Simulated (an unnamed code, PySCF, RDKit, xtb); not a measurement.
**[SnSiHF2]+: from the formula to a structure**

Only the formula [SnSiHF2]+ is given (charge +1). Aim: find the structure of lowest free energy at 298.15 K, then its properties.

Plan: many cheap relaxations first (GFN2-xTB), then density-functional screening, relaxation at r2SCAN-D4/def2-SVP, vibrations and a final energy. The numbers are computed, not measured.

6 further runs of the same task are left out: 6 set aside as unsound or not needed.

## 1. Drawing up candidates

A program enumerates the bonding patterns with one Lewis structure each (two rings at most, one unusual centre or charged pair), with their diastereomers. O–O, O–halogen and N–halogen bonds and N–N–N chains are not drawn. That gives 6 candidates.

```
label               SMILES     spin
 c033    F/[Si+]=[SnH]\[F]  singlet
 c120  [F][Sn]([F])=[SiH+]  singlet
 c290      F[Si](F)=[SnH+]  singlet
 c564    F/[SiH]=[Sn+]/[F]  singlet
 c818    F/[SiH]=[Sn+]\[F]  singlet
 c881    F/[Si+]=[SnH]/[F]  singlet
```

Candidates are built by distance geometry, with a force field where one applies, in up to four conformers (letters a to d). 6 starts with atoms placed at random are added, to find patterns that the rules miss.

## 2. Cheap relaxation of all starts

All 12 starts are relaxed the same way. One of them, c313 (atoms placed at random), in full:

Contents of start.xyz:

```xyz
5
c313
F     -0.486590    -0.228660    -1.897220
F     -0.008430     0.651360     1.875720
Si    -1.398970    -1.206810    -0.190460
Sn     0.776230     1.370690     0.327770
H     -1.079810     0.133490     0.830310
```

Launch:

```bash
xtb start.xyz --gfn 2 --opt --chrg 1
```

The program printed, cut to the lines that bear on the results:

```text
* xtb version 6.7.1
[...]
          :  # basis functions                  29          :
[...]
          :  # electrons                        22          :
[...]
          :  Hamiltonian                  GFN2-xTB          :
[...]
          :  net charge                          1          :
          :  unpaired electrons                  0          :
[...]
   *** convergence criteria satisfied after 41 iterations ***
[...]
   *** GEOMETRY OPTIMIZATION CONVERGED AFTER 36 ITERATIONS ***
[...]
   *** convergence criteria satisfied after 3 iterations ***
[...]
         ::                     SUMMARY                     ::
         :::::::::::::::::::::::::::::::::::::::::::::::::::::
         :: total energy             -13.512678987488 Eh    ::
         :: gradient norm              0.000983124313 Eh/a0 ::
         :: HOMO-LUMO gap              2.748107390408 eV    ::
         ::.................................................::
         :: SCC energy               -13.530928809405 Eh    ::
         :: -> isotropic ES            0.083657898412 Eh    ::
         :: -> anisotropic ES         -0.012101751440 Eh    ::
         :: -> anisotropic XC         -0.011570149853 Eh    ::
         :: -> dispersion             -0.002874560710 Eh    ::
         :: repulsion energy           0.018249821918 Eh    ::
         :: add. restraining           0.000000000000 Eh    ::
         :: total charge               1.000000000000 e     ::
         :::::::::::::::::::::::::::::::::::::::::::::::::::::
[...]
        11        2.0000           -0.5944332             -16.1754 (HOMO)
        12                         -0.4934421             -13.4272 (LUMO)
[...]
     #   Z          covCN         q      C6AA      α(0)
     1   9 F        0.716    -0.202    11.264     3.963
     2   9 F        0.701    -0.292    12.246     4.132
     3  14 Si       2.297     0.622   172.156    28.313
     4  50 Sn       1.392     0.753   438.095    45.419
     5   1 H        0.912     0.119     1.619     1.990
[...]
     #   Z sym  total        # sym  WBO       # sym  WBO       # sym  WBO
 ---------------------------------------------------------------------------
     1   9 F    1.336 --     3 Si   1.191     4 Sn   0.116
     2   9 F    1.263 --     4 Sn   1.255
     3  14 Si   2.756 --     1 F    1.191     5 H    0.894     4 Sn   0.666
     4  50 Sn   2.103 --     2 F    1.255     3 Si   0.666     1 F    0.116
     5   1 H    0.986 --     3 Si   0.894
 ---------------------------------------------------------------------------
[...]
molecular dipole:
                 x           y           z       tot (Debye)
 q only:        0.055      -1.710       0.959
   full:        1.791      -1.876       1.384       7.471
molecular quadrupole (traceless):
[...]
          | TOTAL ENERGY              -13.512678987488 Eh   |
          | GRADIENT NORM               0.000983124313 Eh/α |
          | HOMO-LUMO GAP               2.748107390408 eV   |
           -------------------------------------------------
[...]
```

## 3. Distinct minima at GFN2-xTB


```csv
label,start,SMILES after,spin,energy (kcal/mol),note
c290a,drawn,[F][Si]([F])[SnH] ‡,singlet,0.0,
c564a,drawn and random,[F][SiH][Sn][F] ‡,singlet,0.1,
c818a,drawn and random,[F][SiH][Sn][F] ‡,singlet,0.1,
c120a,drawn,[F][SiH].[F][Sn] ‡,singlet,2.5,loosely bound
c033a,drawn,[F][SiH][Sn][F] ‡,singlet,5.1,bonds changed
c789,random,[F][Si]([F])[SnH] ‡,singlet,7.2,
c454,random,[FH].[F][Si][Sn] ‡,singlet,49.3,fell apart
c752,random,[FH].[F][Si][Sn] ‡,singlet,49.3,fell apart
```

‡ marks the bonded skeleton alone, with all bonds drawn single: no Lewis structure was assigned that passes a check against the bond lengths.

## 4. Single points on the low minima

A choice of the minima (the low ones first, few conformers of a pattern, up to a cap) and the lowest that fell apart get a single point at r2SCAN-D4/def2-SVP on the tight-binding geometry, and one at HF/STO-3G for comparison. The lowest singlets are also tried as triplets at the same geometry (label ending in t). The first, c290a:

Contents of input.yaml:

```yaml
crystal:
  periodic: [false, false, false]
  atoms:
    - symbol: F
      position_ang: [-3.749576, -0.353489, 0.849013]
    - symbol: F
      position_ang: [-1.948697, 0.140854, -0.619508]
    - symbol: Si
      position_ang: [-2.248425, -0.807693, 0.638420]
    - symbol: Sn
      position_ang: [0.555384, -1.798124, -0.058512]
    - symbol: H
      position_ang: [2.306028, -2.198253, -0.881006]
basis:
  gaussian: {orbitals: def2-SVP}
scf: {lower_state_search: off}
hamiltonian: {xc: {name: r2SCAN}, dispersion: d4}
total_charge: 1
output: {orbitals: {seedname: orbitals}}
```

Launch:

```bash
dft run input.yaml --threads 1 --pin off --max-ram 2610MiB --events-out events.jsonl --progress --plain --runs-dir runs
```

The program printed, cut to the lines that bear on the results:

```text
Warning: RAYON_NUM_THREADS=1 ignored (pool sized by the plan → 1); use --threads N
Functional definition: r2SCAN
  name "r2SCAN"
[...]
841 factors; their error is unknown
[...]
mean field -19143.90590223 eV, -703.5255657015 hartree, gradient 5.0e-6 eV, S^2 0.000000; 0 other end points of the search recorded, 0 dependent functions left out
reference -19143.90591341 eV, -703.5255661124 hartree; 27, 27 occupied and 50, 50 virtual orbitals, 841 factors
Total energy: -19143.92896497 eV, -703.5264132416 hartree
Checks for a lower state left out: stability, starts, cluster_reference, orbital_swaps, neighbouring_geometries, increment
```

It took 1.1 s on 1 thread of Intel Xeon 6975P-C (Granite Rapids), shared host.

Relative energies in kcal/mol, each column from its lowest structure that stays in one piece:

```
 label               SMILES     spin  GFN2-xTB  HF/STO-3G  r2SCAN-D4/def2-SVP
  c789  [F][Si]([F])[SnH] ‡  singlet       7.2       10.1                 0.0
 c564a    [F][SiH][Sn][F] ‡  singlet       0.1        0.0                 3.7
 c818a    [F][SiH][Sn][F] ‡  singlet       0.1        0.3                 3.7
 c120a   [F][SiH].[F][Sn] ‡  singlet       2.5       19.6                16.8
 c290a  [F][Si]([F])[SnH] ‡  singlet       0.0       34.5                24.0
 c033a    [F][SiH][Sn][F] ‡  singlet       5.1       32.3                26.0
  c454   [FH].[F][Si][Sn] ‡  singlet      49.3       17.4                33.4
 c789t  [F][Si]([F])[SnH] ‡  triplet         –          –                41.7
c564at    [F][SiH][Sn][F] ‡  triplet         –          –                53.7
```

‡ marks the bonded skeleton alone, with all bonds drawn single: no Lewis structure was assigned that passes a check against the bond lengths.

## 5. Patterns that tight binding lost

Some ordinary bonding patterns rearranged or fell apart under GFN2-xTB. Their starts are relaxed at r2SCAN-D4/def2-SVP instead (label ending in r). The first, c120ar:

Contents of input.yaml:

```yaml
crystal:
  periodic: [false, false, false]
  atoms:
    - {symbol: F, position_ang: [-3.404713, -1.650238, 0.225365]}
    - {symbol: F, position_ang: [-1.766833, 1.307294, 0.375139]}
    - {symbol: Si, position_ang: [0.239445, -1.723621, -0.355662]}
    - {symbol: Sn, position_ang: [-1.740311, -0.609243, 0.100091]}
    - {symbol: H, position_ang: [1.473720, -2.374639, -0.641215]}
basis:
  gaussian:
    orbitals: def2-SVP
output: {orbitals: {seedname: orbitals}}
hamiltonian:
  xc: r2scan
  dispersion: d4
relax:
  f_tol: 0.01
total_charge: 1
scf:
  lower_state_search: "off"
```

Launch:

```bash
dft run input.yaml --threads 1 --pin off --max-ram 2610MiB --events-out events.jsonl --progress --plain --runs-dir runs
```

The program printed, cut to the lines that bear on the results:

```text
Warning: RAYON_NUM_THREADS=1 ignored (pool sized by the plan → 1); use --threads N
[...]
[... 2 set-up lines as earlier in the session ...]
[...]
841 factors; their error is unknown
[...]
mean field -19140.07573253 eV, -703.3848095610 hartree, gradient 2.6e-6 eV, S^2 0.000000; 0 other end points of the search recorded, 0 dependent functions left out
[...]
reference -19140.07574330 eV, -703.3848099571 hartree; 27, 27 occupied and 50, 50 virtual orbitals, 841 factors
relax step   1: F+E_penalty+E_count = -19140.09817511 eV  Δ(F+E_penalty+E_count) = +0.000e0 eV  max|allowed force component| = 1.848e0 eV/Å  Δτ_max = 0.0000 Å  (18 SCF iters, accepted)
[...]
relax step   4: F+E_penalty+E_count = -19141.46680556 eV  Δ(F+E_penalty+E_count) = -9.553e-1 eV  max|allowed force component| = 2.268e0 eV/Å  Δτ_max = 0.2000 Å  (25 SCF iters, accepted)
[...]
relax step  14: F+E_penalty+E_count = -19142.82948276 eV  Δ(F+E_penalty+E_count) = -1.653e-3 eV  max|allowed force component| = 1.193e-2 eV/Å  Δτ_max = 0.0383 Å  (20 SCF iters, accepted)
[...]
relax step  15: F+E_penalty+E_count = -19142.82950858 eV  Δ(F+E_penalty+E_count) = -2.582e-5 eV  max|allowed force component| = 4.865e-3 eV/Å  Δτ_max = 0.0055 Å  (14 SCF iters, accepted)
Total energy: -19142.82951994 eV, -703.4860093819 hartree
Atom 0 at    -3.344924    -1.465940     0.047057 Å, force     0.002823     0.000300     0.000125 eV/Å
Atom 1 at    -1.882383     1.174674     0.166595 Å, force     0.000637    -0.001703    -0.000628 eV/Å
Atom 2 at     0.801030    -2.049334     0.451837 Å, force     0.000748    -0.001455     0.000567 eV/Å
Atom 3 at    -1.592151    -0.711830     0.116505 Å, force    -0.004865     0.002551     0.000774 eV/Å
Atom 4 at     0.819736    -1.998017    -1.078276 Å, force     0.000656     0.000307    -0.000837 eV/Å
Dipole moment:     1.546088    -0.857272     0.033768 e Å
Checks for a lower state left out: stability, starts, cluster_reference, orbital_swaps, neighbouring_geometries, increment
```

It took 20 s on 1 thread of Intel Xeon 6975P-C (Granite Rapids), shared host.

Energies at r2SCAN-D4/def2-SVP after that relaxation, from the lowest structure of the screen (which was not relaxed at this level):

```
 label               SMILES     spin  energy (kcal/mol)
c120ar  [F][Sn]([F])[SiH] ‡  singlet               49.4
```

‡ marks the bonded skeleton alone, with all bonds drawn single: no Lewis structure was assigned that passes a check against the bond lengths.

## 6. Third filter: density-functional geometries

4 candidates are relaxed at r2SCAN-D4/def2-SVP (chosen among the lowest in one piece). The first, c789:

Contents of input.yaml:

```yaml
crystal:
  periodic: [false, false, false]
  atoms:
    - {symbol: F, position_ang: [0.055446, -1.288789, -1.338303]}
    - {symbol: F, position_ang: [-1.140863, -1.629831, 0.666691]}
    - {symbol: Si, position_ang: [0.058476, -0.733111, 0.147076]}
    - {symbol: Sn, position_ang: [1.429712, 1.878934, 0.914317]}
    - {symbol: H, position_ang: [-0.524021, 1.846276, 0.079170]}
basis:
  gaussian:
    orbitals: def2-SVP
total_charge: 1
hamiltonian:
  xc: r2scan
  dispersion: d4
scf:
  lower_state_search: "off"
relax:
  f_tol: 0.003
```

Launch:

```bash
dft run input.yaml --threads 1 --pin off --max-ram 2610MiB --events-out events.jsonl --progress --plain --runs-dir runs
```

The program printed, cut to the lines that bear on the results:

```text
Warning: RAYON_NUM_THREADS=1 ignored (pool sized by the plan → 1); use --threads N
[...]
[... 2 set-up lines as earlier in the session ...]
[...]
841 factors; their error is unknown
[...]
mean field -19144.94587104 eV, -703.5637838505 hartree, gradient 3.1e-6 eV, S^2 0.000000; 0 other end points of the search recorded, 0 dependent functions left out
[...]
reference -19144.94588088 eV, -703.5637842119 hartree; 27, 27 occupied and 50, 50 virtual orbitals, 841 factors
relax step   1: F+E_penalty+E_count = -19144.97181303 eV  Δ(F+E_penalty+E_count) = +0.000e0 eV  max|allowed force component| = 2.170e0 eV/Å  Δτ_max = 0.0000 Å  (18 SCF iters, accepted)
[...]
relax step   6: F+E_penalty+E_count = -19145.67220150 eV  Δ(F+E_penalty+E_count) = +1.290e-2 eV  max|allowed force component| = 8.057e-1 eV/Å  Δτ_max = 0.0885 Å  (20 SCF iters, rejected (line search))
[...]
relax step  20: F+E_penalty+E_count = -19145.76607131 eV  Δ(F+E_penalty+E_count) = -2.486e-5 eV  max|allowed force component| = 8.116e-3 eV/Å  Δτ_max = 0.0041 Å  (21 SCF iters, accepted)
[...]
relax step  21: F+E_penalty+E_count = -19145.76607544 eV  Δ(F+E_penalty+E_count) = -4.131e-6 eV  max|allowed force component| = 5.721e-4 eV/Å  Δτ_max = 0.0012 Å  (13 SCF iters, accepted)
Total energy: -19145.76608479 eV, -703.5939261495 hartree
Atom 0 at     0.118668    -0.992095    -1.430238 Å, force     0.000039     0.000177    -0.000156 eV/Å
Atom 1 at    -1.100866    -1.234101     0.891712 Å, force    -0.000054     0.000211    -0.000045 eV/Å
Atom 2 at     0.085385    -0.532615     0.094011 Å, force     0.000068     0.000340     0.000316 eV/Å
Atom 3 at     1.230468     1.632717     0.922451 Å, force    -0.000098    -0.000156    -0.000178 eV/Å
Atom 4 at    -0.454906     1.199574    -0.008985 Å, force     0.000045    -0.000572     0.000063 eV/Å
Dipole moment:     0.453851     0.495898     0.290149 e Å
Checks for a lower state left out: stability, starts, cluster_reference, orbital_swaps, neighbouring_geometries, increment
```

Wall time 28 s (1 thread of Intel Xeon 6975P-C (Granite Rapids), shared host).

Energy change by step (eV): 0.0000, -0.5630, -0.6538, -0.6094, -0.7133, -0.7004, -0.7190, -0.7258, -0.7294, -0.7360, -0.7514, -0.7680, -0.7779, -0.7910, -0.7933, -0.7937, -0.7936, -0.7941, -0.7942, -0.7943, -0.7943.

After the run. Bond lengths: F1–Si3 1.592 Å, F2–Si3 1.592 Å, Si3–Sn4 2.586 Å, Sn4–H5 1.974 Å. Angles: F1–Si3–F2 111.6°, F1–Si3–Sn4 122.6°, F2–Si3–Sn4 122.6°, Si3–Sn4–H5 44.5°. H5 bridges Si3 and Sn4 (1.817 and 1.974 Å).

## 7. After refinement

```
label     spin  r2SCAN-D4/def2-SVP (kcal/mol)  r2SCAN-D4/def2-SVP, relaxed (kcal/mol)  time                               note
c120a  singlet                           16.8                                     0.0  30 s              same minimum as c564a
c564a  singlet                            3.7                                     0.0  21 s  rearranged to [F][SiH]1[F][Sn]1 ‡
c818a  singlet                            3.7                                     0.0  20 s              same minimum as c564a
 c789  singlet                            0.0                                     8.7  28 s                          H-bridged
```

‡ marks the bonded skeleton alone, with all bonds drawn single: no Lewis structure was assigned that passes a check against the bond lengths.

c120a: Bond lengths: F1–Si3 1.603 Å, F2–Si3 1.728 Å, Si3–Sn4 2.620 Å, Si3–H5 1.479 Å. Angles: F1–Si3–F2 105.4°, F1–Si3–Sn4 114.5°, F2–Si3–Sn4 61.5°, F1–Si3–H5 111.9°, F2–Si3–H5 107.7°, Sn4–Si3–H5 133.5°.

c564a: Bond lengths: F1–Si3 1.603 Å, F2–Si3 1.728 Å, Si3–Sn4 2.620 Å, Si3–H5 1.479 Å. Angles: F1–Si3–F2 105.3°, F1–Si3–Sn4 114.5°, F2–Si3–Sn4 61.5°, F1–Si3–H5 111.9°, F2–Si3–H5 107.7°, Sn4–Si3–H5 133.6°.

c818a: Bond lengths: F1–Si3 1.603 Å, F2–Si3 1.728 Å, Si3–Sn4 2.620 Å, Si3–H5 1.479 Å. Angles: F1–Si3–F2 105.3°, F1–Si3–Sn4 114.5°, F2–Si3–Sn4 61.5°, F1–Si3–H5 111.9°, F2–Si3–H5 107.7°, Sn4–Si3–H5 133.6°.

c789: Bond lengths: F1–Si3 1.592 Å, F2–Si3 1.592 Å, Si3–Sn4 2.586 Å, Sn4–H5 1.974 Å. Angles: F1–Si3–F2 111.6°, F1–Si3–Sn4 122.6°, F2–Si3–Sn4 122.6°, Si3–Sn4–H5 44.5°. H5 bridges Si3 and Sn4 (1.817 and 1.974 Å).

## 8. Vibrations and thermal terms

The lowest few in one piece go on as finalists. Harmonic vibrations at r2SCAN-D4/def2-SVP test each finalist and give the zero-point energy and the thermal terms. The first, c564a:

Contents of input.yaml:

```yaml
crystal:
  periodic: [false, false, false]
  atoms:
    - symbol: F
      position_ang: [-0.825764, -2.631792, 0.666386]
    - symbol: F
      position_ang: [-0.263027, -0.055738, 0.406793]
    - symbol: Si
      position_ang: [-1.411842, -1.287590, 0.019984]
    - symbol: Sn
      position_ang: [0.047077, -0.288146, -1.912941]
    - symbol: H
      position_ang: [-2.705103, -0.901955, 0.625351]
basis:
  gaussian:
    orbitals: def2-SVP
scf:
  lower_state_search: "off"
phonons: {}
total_charge: 1
hamiltonian:
  xc: r2scan
  dispersion: d4
magnetization:
  spin_polarized: false
  initial_magnetization: 0
```

Launch:

```bash
dft run input.yaml --threads 1 --pin off --max-ram 2610MiB --events-out events.jsonl --progress --plain --runs-dir runs
```

The program printed, cut to the lines that bear on the results:

```text
Warning: RAYON_NUM_THREADS=1 ignored (pool sized by the plan → 1); use --threads N
[... 2 set-up lines as earlier in the session ...]
[...]
841 factors; their error is unknown
[...]
mean field -19146.11782988 eV, -703.6068525434 hartree, gradient 1.5e-6 eV, S^2 0.000000; 0 other end points of the search recorded, 0 dependent functions left out
[...]
reference -19146.11783960 eV, -703.6068529007 hartree; 27, 27 occupied and 50, 50 virtual orbitals, 841 factors
[...]
841 factors; their error is unknown
mean field -19146.11781024 eV, -703.6068518217 hartree, gradient 1.7e-6 eV, S^2 0.000000; 0 other end points of the search recorded, 0 dependent functions left out
[...]
reference -19146.11781997 eV, -703.6068521790 hartree; 27, 27 occupied and 50, 50 virtual orbitals, 841 factors
[...]
841 factors; their error is unknown
[...]
mean field -19146.11781806 eV, -703.6068521089 hartree, gradient 2.6e-6 eV, S^2 0.000000; 0 other end points of the search recorded, 0 dependent functions left out
[...]
reference -19146.11782778 eV, -703.6068524662 hartree; 27, 27 occupied and 50, 50 virtual orbitals, 841 factors
Total energy: -19146.14135617 eV, -703.6077171184 hartree
Atom 0 at    -0.825764    -2.631792     0.666386 Å, force     0.000409    -0.001356     0.000719 eV/Å
Atom 1 at    -0.263027    -0.055738     0.406793 Å, force    -0.000214    -0.000329    -0.000745 eV/Å
Atom 2 at    -1.411842    -1.287590     0.019984 Å, force    -0.001008     0.001301     0.000340 eV/Å
Atom 3 at     0.047077    -0.288146    -1.912941 Å, force     0.000269     0.000485     0.000007 eV/Å
Atom 4 at    -2.705103    -0.901955     0.625351 Å, force     0.000543    -0.000101    -0.000321 eV/Å
Dipole moment:    -0.195193     0.233184    -0.639290 e Å
Vibrations: 112.38 180.79 269.47 313.55 664.43 699.08 782.82 945.42 2293.21 cm⁻¹, zero-point energy 0.388142 eV
Checks for a lower state left out: stability, starts, cluster_reference, orbital_swaps, neighbouring_geometries, increment
```

Wall time 34 s (1 thread of Intel Xeon 6975P-C (Granite Rapids), shared host).

## 9. Zero-point energy and free-energy terms

At 298.15 K and 1 atm, ideal gas, rigid rotor and harmonic oscillator:

| label | SMILES | spin | point group | lowest mode (cm⁻¹) | zero-point (kcal/mol) | G − E (kcal/mol) |
| --- | --- | --- | --- | --- | --- | --- |
| c564a | [F][SiH]1[F][Sn]1 ‡ | singlet | C1 | 112 | 9.0 | -10.9 |
| c789 | [F][Si]1([F])[H][Sn]1 ‡ | singlet | Cs | 72 | 7.6 | -12.2 |

Chiral structures get −RT ln 2 for their mirror image.

‡ marks the bonded skeleton alone, with all bonds drawn single: no Lewis structure was assigned that passes a check against the bond lengths.

## 10. Energies at the top level

Single points at CCSD(T)/def2-TZVP on the refined geometries decide the order.

c564a, CCSD(T)/def2-TZVP:

Contents of input.yaml:

```yaml
crystal:
  periodic: [false, false, false]
  atoms:
    - {symbol: F, position_ang: [-0.825764, -2.631792, 0.666386]}
    - {symbol: F, position_ang: [-0.263027, -0.055738, 0.406793]}
    - {symbol: Si, position_ang: [-1.411842, -1.287590, 0.019984]}
    - {symbol: Sn, position_ang: [0.047077, -0.288146, -1.912941]}
    - {symbol: H, position_ang: [-2.705103, -0.901955, 0.625351]}
basis:
  gaussian:
    orbitals: def2-TZVP
total_charge: 1
correlation:
  method: ccsd_t
  frozen_orbitals: {Sn: 4, F: 1, H: 0, Si: 5}
```

Launch:

```bash
dft run input.yaml --threads 1 --pin off --max-ram 2610MiB --events-out events.jsonl --progress --plain --runs-dir runs
```

The program printed, cut to the lines that bear on the results:

```text
Warning: RAYON_NUM_THREADS=1 ignored (pool sized by the plan → 1); use --threads N
Functional definition: HF
  name "HF"
[...]
1164 factors; integrals over basis functions are off by at most 8.4e-4 eV
[...]
mean field -19094.08160354 eV, -701.6945564968 hartree, gradient 1.9e-6 eV, S^2 0.000000; 0 other end points of the search recorded, 0 dependent functions left out
11 core orbitals not correlated: weight in the atoms' cores, before any rotation towards them, 1.000 or more for the frozen orbitals, at most 0.000 for the correlated occupied ones
reference -19094.08160354 eV, -701.6945564968 hartree; 16, 16 occupied and 128, 128 virtual orbitals, 1164 factors
second order -24.13614338 eV of doubles, -0.00000000 eV of singles
cycle   1  -23.57086946 eV  change    5.7e-1 eV  update   1.2e-1
[...]
cycle  12  -24.25054095 eV  change   -1.2e-5 eV  update   2.0e-5
perturbative correction -0.74832099 eV, -0.0275002891 hartree
Total energy: -19119.08046548 eV, -702.6132477281 hartree
```

It took 27 s on 1 thread of Intel Xeon 6975P-C (Granite Rapids), shared host; peak memory 1.3 GiB.

(Part 1 of 2 ends here.)
